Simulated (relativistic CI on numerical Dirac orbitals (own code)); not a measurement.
# Re⁺: one ion under different settings

Aim: see what numerical and physical settings do to the SCF, the total energy and the lowest levels of Re⁺.

Program: relativistic CI on numerical Dirac orbitals (own code) version 3. Level of theory: Dirac-Coulomb-Breit CI, KLI orbitals optimised for each configuration, model QED (radiative potential, 1s self-energy scaled to tabulated hydrogen-like ionisation energies), numerical settings as typed. These are calculated values, not measurements, unless marked.

### 1 The system

- ion: Re⁺ (Re II)
- nuclear charge: 75
- electrons: 74
- isotope: A = 187

### 2 The usual input

Settings, as recorded:

```ini
atom Re  Z=75  charge=1  electrons=74
nucleus A=187  rms_radius_fm=5.3698
hamiltonian dirac-coulomb  breit=on  qed=on  c_scale=1
orbitals kli  potential=per-configuration
slater_scale 1
correlation none
mixing on
grid step=0.0125 r_max=129.7
scf mixing=0.4 start=green max_iterations=150 tolerance=2e-08 node_fill=0.05
configurations
  [Xe] 4f14 5d5 6s
  [Xe] 4f14 5d6
  [Xe] 4f14 5d4 6s2
end
```

Launch:

```sh
python run_levels.py task.json out
```

One command runs all members of the session, one after another, from task.json.

Main fields of the result record, rounded:

```text
{
  "status": "converged",
  "levels [i, E_cm, J2, conf, term, w_term, w_jj]": [
    [0, 0, 6, "5d5 6s", "7S", 0.965, 0.3947],
    [1, 18534.787, 0, "5d5 6s", "5D", 0.3207, 0.2261],
    [2, 18772.282, 4, "5d5 6s", "5D", 0.3718, 0.2244],
    [3, 18856.126, 2, "5d5 6s", "5D", 0.3602, 0.2062],
    [4, 18883.362, 8, "5d6", "5D", 0.5258, 0.2526],
    [5, 18921.16, 6, "5d5 6s", "5D", 0.3824, 0.2389],
    [6, 24412.673, 4, "5d5 6s", "5G", 0.6663, 0.3534],
    [7, 24910.931, 6, "5d5 6s", "5G", 0.7311, 0.4128],
    [8, 25586.579, 4, "5d5 6s", "5S", 0.5415, 0.6108],
    [9, 25699.23, 8, "5d5 6s", "5G", 0.9228, 0.4429],
    [10, 25857.141, 12, "5d5 6s", "5G", 0.9538, 0.4486],
    [11, 25985.976, 10, "5d5 6s", "5G", 0.9532, 0.5639],
    [12, 27223.581, 6, "5d5 6s", "5P", 0.3587, 0.3219],
    [13, 28618.765, 0, "5d6", "1S", 0.2623, 0.2043],
    "... 16 more rows left out ..."
  ],
  "total_energy [Ha]": -16677.22029,
  "n_levels_all": 142,
  "overlap": 1.50735e-11,
  "scf_iterations": [14, 13, 13],
  "orbital_energies [Ha]": {"1s": -2626.66, "2s": -455.328, "2p1/2": -435.64, "2p3/2": -382.871, "3s": -105.748, "3p1/2": -96.9708, "3p3/2": -85.5072, "3d3/2": -70.787, "3d5/2": -68.3006, "4s": -22.5262, "4p1/2": -18.859, "4p3/2": -16.1979, "4d3/2": -10.1779, "4d5/2": -9.68615, "4f5/2": -2.1044, "4f7/2": -2.01256, "5s": -3.57198, "5p1/2": -2.46769, "5p3/2": -2.06971, "5d3/2": -0.669843, "5d5/2": -0.636549, "6s": -0.640404},
  "configurations [conf, odd, states, E_av_Ha, breit_Ha, qed_Ha]": [
    ["5d5 6s", 0, 504, -16707.26787, 18.01, 12.26],
    ["5d6", 0, 210, -16707.25857, 18.01, 12.25],
    ["5d4 6s2", 0, 210, -16707.21787, 18.01, 12.26]
  ],
  "scf_steps of the first configuration [iteration, E_Ha, residual, outer_eigenvalue_Ha]": [
    [1, -16677.96253, 3.12, -0.9985],
    [2, -16706.00331, 0.627, -0.6113],
    [3, -16707.02295, 0.271, -0.5508],
    [4, -16707.13137, 0.221, -0.5706],
    [5, -16707.24033, 0.0945, -0.6221],
    [6, -16707.26814, 0.00319, -0.6372],
    [7, -16707.26814, 0.00202, -0.6392],
    [8, -16707.2681, 0.00159, -0.6403],
    [9, -16707.26788, 5.57e-05, -0.6403],
    [10, -16707.26786, 4.56e-05, -0.6404],
    [11, -16707.26787, 2.99e-06, -0.6404],
    [12, -16707.26787, 1.96e-07, -0.6404],
    [13, -16707.26787, 9.1e-08, -0.6404],
    [14, -16707.26787, 6.41e-09, -0.6404]
  ]
}
```


### 3 Iteration limit 30, grid step 0.04

Changes to the settings of step 2:

```diff
@@ -7,4 +7,4 @@
 mixing on
-grid step=0.0125 r_max=129.7
-scf mixing=0.4 start=green max_iterations=150 tolerance=2e-08 node_fill=0.05
+grid step=0.04 r_max=129.7
+scf mixing=0.4 start=green max_iterations=30 tolerance=2e-08 node_fill=0.05
 configurations
```

Result record:

```text
{
  "status": "converged",
  "levels [i, E_cm, J2, conf, term, w_term]": [
    [0, 0, 6, "5d5 6s", "7S", 0.965],
    [1, 18534.803, 0, "5d5 6s", "5D", 0.3207],
    [2, 18772.279, 4, "5d5 6s", "5D", 0.3718],
    [3, 18856.129, 2, "5d5 6s", "5D", 0.3602],
    [4, 18883.338, 8, "5d6", "5D", 0.5258],
    [5, 18921.149, 6, "5d5 6s", "5D", 0.3824],
    [6, 24412.683, 4, "5d5 6s", "5G", 0.6663],
    [7, 24910.936, 6, "5d5 6s", "5G", 0.7311],
    "... 22 more rows left out ..."
  ],
  "total_energy [Ha]": -16677.219503,
  "n_levels_all": 142,
  "overlap": 4.30245e-08,
  "scf_iterations": [14, 13, 13],
  "orbital_energies [Ha]": {"1s": -2626.66, "2s": -455.328, "2p1/2": -435.64, "2p3/2": -382.871, "3s": -105.748, "3p1/2": -96.9708, "3p3/2": -85.5072, "3d3/2": -70.787, "3d5/2": -68.3006, "4s": -22.5262, "4p1/2": -18.859, "4p3/2": -16.1979, "4d3/2": -10.1779, "4d5/2": -9.68615, "4f5/2": -2.1044, "4f7/2": -2.01256, "5s": -3.57198, "5p1/2": -2.46769, "5p3/2": -2.06971, "5d3/2": -0.669843, "5d5/2": -0.636549, "6s": -0.640404},
  "configurations [conf, odd, states, E_av_Ha, breit_Ha, qed_Ha]": [
    ["5d5 6s", 0, 504, -16707.26694, 18.01, 12.25],
    ["5d6", 0, 210, -16707.25764, 18.01, 12.25],
    ["5d4 6s2", 0, 210, -16707.21695, 18.01, 12.26]
  ],
  "scf_steps of the first configuration [iteration, E_Ha, residual, outer_eigenvalue_Ha]": [
    [1, -16677.96163, 3.12, -0.9985],
    [2, -16706.00237, 0.627, -0.6113],
    [3, -16707.02201, 0.271, -0.5508],
    [4, -16707.12267, 0.225, -0.5689],
    [5, -16707.23469, 0.105, -0.6179],
    [6, -16707.26725, 0.00322, -0.6372],
    [7, -16707.26704, 0.00249, -0.6377],
    [8, -16707.26717, 0.00152, -0.6404],
    [9, -16707.26689, 0.000394, -0.6403],
    [10, -16707.26694, 6.43e-05, -0.6404],
    [11, -16707.26694, 5.27e-06, -0.6404],
    [12, -16707.26694, 2.8e-07, -0.6404],
    [13, -16707.26694, 3.06e-07, -0.6404],
    [14, -16707.26694, 1.55e-08, -0.6404]
  ]
}
```

Run time: 0.25 s. Hardware: 1 thread, shared host.

### 4 Start potential previous

Changes to the settings of step 3:

```diff
@@ -7,4 +7,4 @@
 mixing on
-grid step=0.04 r_max=129.7
-scf mixing=0.4 start=green max_iterations=30 tolerance=2e-08 node_fill=0.05
+grid step=0.0125 r_max=129.7
+scf mixing=0.4 start=previous max_iterations=150 tolerance=2e-08 node_fill=0.05
 configurations
```

Result record:

```text
{
  "status": "converged",
  "levels [i, E_cm, J2, conf, term, w_term]": [
    [0, 0, 6, "5d5 6s", "7S", 0.965],
    [1, 18534.786, 0, "5d5 6s", "5D", 0.3207],
    [2, 18772.281, 4, "5d5 6s", "5D", 0.3718],
    [3, 18856.125, 2, "5d5 6s", "5D", 0.3602],
    [4, 18883.362, 8, "5d6", "5D", 0.5258],
    [5, 18921.159, 6, "5d5 6s", "5D", 0.3824],
    [6, 24412.673, 4, "5d5 6s", "5G", 0.6663],
    [7, 24910.931, 6, "5d5 6s", "5G", 0.7311],
    "... 22 more rows left out ..."
  ],
  "total_energy [Ha]": -16677.22029,
  "n_levels_all": 142,
  "overlap": 1.50766e-11,
  "scf_iterations": [13, 10, 11],
  "orbital_energies [Ha]": {"1s": -2626.66, "2s": -455.328, "2p1/2": -435.64, "2p3/2": -382.871, "3s": -105.748, "3p1/2": -96.9708, "3p3/2": -85.5072, "3d3/2": -70.787, "3d5/2": -68.3006, "4s": -22.5262, "4p1/2": -18.859, "4p3/2": -16.1979, "4d3/2": -10.1779, "4d5/2": -9.68615, "4f5/2": -2.1044, "4f7/2": -2.01256, "5s": -3.57198, "5p1/2": -2.46769, "5p3/2": -2.06971, "5d3/2": -0.669843, "5d5/2": -0.636549, "6s": -0.640404},
  "configurations [conf, odd, states, E_av_Ha, breit_Ha, qed_Ha]": [
    ["5d5 6s", 0, 504, -16707.26787, 18.01, 12.26],
    ["5d6", 0, 210, -16707.25857, 18.01, 12.25],
    ["5d4 6s2", 0, 210, -16707.21787, 18.01, 12.26]
  ],
  "scf_steps of the first configuration [iteration, E_Ha, residual, outer_eigenvalue_Ha]": [
    [1, -16706.29434, 0.56, -0.4739],
    [2, -16707.09279, 0.128, -0.5352],
    [3, -16707.23705, 0.0522, -0.5934],
    [4, -16707.25944, 0.0305, -0.6151],
    [5, -16707.26878, 0.00506, -0.642],
    [6, -16707.26809, 0.00156, -0.641],
    [7, -16707.26795, 0.000553, -0.6403],
    [8, -16707.26786, 5.78e-05, -0.6404],
    [9, -16707.2679, 0.000188, -0.6404],
    [10, -16707.26787, 4.34e-06, -0.6404],
    [11, -16707.26787, 7.53e-07, -0.6404],
    [12, -16707.26787, 8.89e-08, -0.6404],
    [13, -16707.26787, 4.79e-09, -0.6404]
  ]
}
```

It took 0.54 s on 1 thread, shared host.

### 5 QED terms off, node fill 0.01, grid step 0.04

Settings, as recorded:

```ini
atom Re  Z=75  charge=1  electrons=74
nucleus A=187  rms_radius_fm=5.3698
hamiltonian dirac-coulomb  breit=on  qed=off  c_scale=1
orbitals kli  potential=per-configuration
slater_scale 1
correlation none
mixing on
grid step=0.04 r_max=129.7
scf mixing=0.4 start=green max_iterations=150 tolerance=2e-08 node_fill=0.01
configurations
  [Xe] 4f14 5d5 6s
  [Xe] 4f14 5d6
  [Xe] 4f14 5d4 6s2
end
```

Result record:

```text
{
  "status": "converged",
  "levels [i, E_cm, J2, conf, term, w_term]": [
    [0, 0, 6, "5d5 6s", "7S", 0.9666],
    [1, 18621.249, 0, "5d5 6s", "5D", 0.323],
    [2, 18888.599, 4, "5d5 6s", "5D", 0.3742],
    [3, 18937.007, 2, "5d5 6s", "5D", 0.361],
    [4, 19048.346, 6, "5d5 6s", "5D", 0.3846],
    [5, 19053.056, 8, "5d6", "5D", 0.5168],
    [6, 24550.111, 4, "5d5 6s", "5G", 0.677],
    [7, 25033.998, 6, "5d5 6s", "5G", 0.7503],
    "... 22 more rows left out ..."
  ],
  "total_energy [Ha]": -16689.470446,
  "n_levels_all": 142,
  "overlap": 4.34288e-08,
  "scf_iterations": [15, 13, 12],
  "orbital_energies [Ha]": {"1s": -2627.12, "2s": -455.551, "2p1/2": -435.89, "2p3/2": -383.099, "3s": -105.838, "3p1/2": -97.0677, "3p3/2": -85.5964, "3d3/2": -70.886, "3d5/2": -68.3963, "4s": -22.5523, "4p1/2": -18.8867, "4p3/2": -16.2234, "4d3/2": -10.2042, "4d5/2": -9.71159, "4f5/2": -2.12542, "4f7/2": -2.03318, "5s": -3.58231, "5p1/2": -2.47708, "5p3/2": -2.07772, "5d3/2": -0.675204, "5d5/2": -0.641645, "6s": -0.643354},
  "configurations [conf, odd, states, E_av_Ha, breit_Ha, qed_Ha]": [
    ["5d5 6s", 0, 504, -16707.27009, 18.02, 0],
    ["5d6", 0, 210, -16707.26062, 18.02, 0],
    ["5d4 6s2", 0, 210, -16707.22015, 18.02, 0]
  ],
  "scf_steps of the first configuration [iteration, E_Ha, residual, outer_eigenvalue_Ha]": [
    [1, -16677.96163, 3.1, -0.9985],
    [2, -16705.94699, 0.622, -0.6128],
    [3, -16707.02649, 0.268, -0.5521],
    [4, -16707.11739, 0.226, -0.5694],
    [5, -16707.24611, 0.104, -0.6212],
    [6, -16707.27032, 0.00317, -0.6402],
    [7, -16707.27021, 0.00251, -0.6406],
    [8, -16707.27018, 0.00148, -0.6433],
    [9, -16707.27007, 0.000306, -0.6433],
    [10, -16707.27008, 6.18e-05, -0.6433],
    [11, -16707.27009, 5.23e-06, -0.6433],
    [12, -16707.27009, 2.68e-07, -0.6433],
    [13, -16707.27009, 3.47e-07, -0.6433],
    [14, -16707.27009, 2.14e-08, -0.6433],
    [15, -16707.27009, 1.44e-09, -0.6433]
  ]
}
```

Run time: 0.21 s. Hardware: 1 thread, shared host.

(Continued in part 2 of 2.)
